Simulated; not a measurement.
**BiBrO: a line through an energy map**

Program: an electronic-structure code. Level of theory: DFT PBEsol, scalar-relativistic, plane waves, PAW. These are calculated values, not measurements.

### Step 1. The structure to begin with

Symmetry: P4/nmm, No. 129, tetragonal system. Conventional cell: a = 3.905 Å, b = 3.905 Å, c = 8.298 Å, α = 90.00°, β = 90.00°, γ = 90.00°. Bi (site symmetry 4mm) is surrounded by 4 O at 2.32 Å and 4 Br at 3.16 Å. Br (site symmetry 4mm) is surrounded by 4 Bi at 3.16 Å. Around O (site symmetry -4m2) lie 4 Bi at 2.32 Å.

As a file:

```cif
data_structure
_symmetry_space_group_name_H-M 'P4/nmm:1'
_symmetry_Int_Tables_number 129
_cell_length_a 3.9053
_cell_length_b 3.9053
_cell_length_c 8.2977
_cell_angle_alpha 90.000
_cell_angle_beta 90.000
_cell_angle_gamma 90.000
_cell_volume 126.55
loop_
_atom_site_label
_atom_site_type_symbol
_atom_site_symmetry_multiplicity
_atom_site_Wyckoff_symbol
_atom_site_fract_x
_atom_site_fract_y
_atom_site_fract_z
_atom_site_occupancy
Bi1 Bi 2 c 0.00000 0.50000 0.15111 1
Br1 Br 2 c 0.00000 0.50000 0.66268 1
O1 O 2 a 0.00000 0.00000 0.00000 1
```

It is the result of an earlier relaxation at this level (volume 21.09 Å³/atom; gap on the mesh: 2.13 eV).

### Step 2. The scan

The energy is mapped over the lattice constants a and c of the conventional cell.

The axes are (1) lattice constant a (and b): 5 values from 3.710 to 4.101 Å; (2) lattice constant c: 5 values from 7.883 to 8.713 Å.

Nothing else is relaxed (fractional coordinates fixed). Energies count from the relaxed crystal. Points are written as (first, second).

### Step 3. Grid point (3.710 Å, 7.883 Å)

input.yaml

```yaml
crystal:
  lattice:
    - [3.71, 0.0, 0.0]
    - [0.0, 3.71, 0.0]
    - [0.0, 0.0, 7.8828]
  atoms:
    - { symbol: Bi, position: [0.0, 0.5, 0.1511111843] }
    - { symbol: Bi, position: [0.5, 0.0, 0.8488888157] }
    - { symbol: Br, position: [0.0, 0.5, 0.6626818267] }
    - { symbol: Br, position: [0.5, 0.0, 0.3373181733] }
    - { symbol: O, position: [0.0, 0.0, 0.0] }
    - { symbol: O, position: [0.5, 0.5, 0.0] }
basis:
  ecutwfc: 520.0
kpoints:
  mp_grid: { grid: [8, 8, 4] }
hamiltonian:
  xc: pbesol
scf:
  occupations: { method: gaussian, width: 0.05 }
output:
  forces: true
  stress: true
  eigenvalues: true
```

Started as:

```sh
$ dft run input.yaml --threads 2 --pin off --max-ram 4096MiB --backend cpu --events-out ev --progress --plain --runs-dir out
```

Q: Estimate wall time and peak memory on 2 threads of Arm Neoverse N1, shared host.

About 12 s, with a peak of 0.49 GiB.
